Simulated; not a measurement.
**F3N (nitrogen trifluoride) at B3LYP/6-31G(d) (Cartesian functions)**

What is the electronic atomisation energy of F3N (nitrogen trifluoride) at B3LYP/6-31G* (Cartesian functions)? 

The results are computed with an electronic-structure code.

**1. The molecule**

F3N has 4 atoms, charge 0, and is taken as a singlet. As SMILES, `FN(F)F`. The shape is that of a PBE0-D4/def2-TZVP optimisation.

Bond lengths: F1–N2 1.360 Å, N2–F3 1.360 Å, N2–F4 1.360 Å. Angles: F1–N2–F3 102.1°, F1–N2–F4 102.1°, F3–N2–F4 102.1°.

**2. A single-point energy at B3LYP/6-31G(d) (Cartesian functions)**

job.yaml reads:

```yaml
basis:
  gaussian: {orbitals: "6-31G*"}
crystal:
  periodic: [false, false, false]
  atoms:
    - {symbol: F, position_ang: [0.614010, 0.000340, 1.066930]}
    - {symbol: N, position_ang: [0.353420, -0.074150, -0.266250]}
    - {symbol: F, position_ang: [-0.636280, -1.006490, -0.312240]}
    - {symbol: F, position_ang: [-0.331150, 1.080310, -0.488440]}
total_charge: 0
output: {orbitals: {seedname: orbitals}}
hamiltonian: {xc: {name: B3LYP}}
accuracy: high
```

Launch:

```bash
dft run job.yaml --threads 1 --pin off --max-ram 3480MiB --events-out events.jsonl --progress --plain --runs-dir runs
```

The program printed:

```text
Warning: RAYON_NUM_THREADS=1 ignored (pool sized by the plan → 1); use --threads N
Functional definition: B3LYP
  name "B3LYP"
  parameter a0 = 0.2
  parameter ax = 0.72
  parameter ac = 0.81
  exchange = (1 - a0 - ax)*slater_x + ax*b88_x + a0*exact_x
  correlation = (1 - ac)*vwn_rpa_c + ac*lyp_c
1233 factors; integrals over basis functions are off by at most 3.0e-9 eV
mean field evaluation 1: about -9632.3071 eV, gradient 4.0e1 eV
mean field evaluation 2: about -9626.4028 eV, gradient 7.5e1 eV
mean field evaluation 4: about -9634.6916 eV, gradient 8.6e-1 eV
mean field evaluation 8: about -9634.7389 eV, gradient 1.0e-2 eV
mean field evaluation 16: about -9634.7389 eV, gradient 1.9e-6 eV
mean field -9634.73890381 eV, -354.0701240546 hartree, gradient 3.5e-8 eV, S^2 0.000000; 0 other end points of the search recorded, 0 dependent functions left out
reference -9634.73891978 eV, -354.0701246414 hartree; 17, 17 occupied and 43, 43 virtual orbitals, 1233 factors
Total energy: -9634.73891978 eV, -354.0701246414 hartree
```

Wall time 1.4 s (1 thread of Intel Xeon 6975P-C (Granite Rapids), shared host); peak memory 0.16 GiB.

**3. The F atom at the same level**

job.yaml reads:

```yaml
crystal:
  periodic: [false, false, false]
  atoms:
    - {symbol: F, position_ang: [0.000000, 0.000000, 0.000000]}
basis:
  gaussian: {orbitals: "6-31G*"}
magnetization: {spin_polarized: true, initial_magnetization: 1}
hamiltonian: {xc: {name: B3LYP}}
accuracy: high
```

Run the same way, it converges to -99.71554 Eh (log not shown).

**4. The N atom at the same level**

job.yaml reads:

```yaml
crystal:
  periodic: [false, false, false]
  atoms:
    - {symbol: N, position_ang: [0.000000, 0.000000, 0.000000]}
basis:
  gaussian:
    orbitals: "6-31G*"
magnetization:
  spin_polarized: true
  initial_magnetization: 3
hamiltonian:
  xc: {name: B3LYP}
accuracy: high
```

Run the same way, it converges to -54.58449 Eh (log not shown).

**5. Results**

Level: B3LYP/6-31G* (Cartesian functions).

| quantity | value |
| --- | --- |
| molecule: total energy | -354.07012 Eh |
| molecule: HOMO energy | -9.34 eV |
| molecule: LUMO energy | 1.11 eV |
| molecule: HOMO–LUMO gap | 10.45 eV |
| F atom: total energy | -99.71554 Eh |
| F atom: ⟨S²⟩ | 0.751 |
| N atom: total energy | -54.58449 Eh |
| N atom: ⟨S²⟩ | 3.752 |
| electronic atomisation energy | 9.225 eV |

What this shows: Taking the molecule apart into free atoms costs 9.23 eV (213 kcal/mol), before zero-point energy and without spin-orbit coupling.
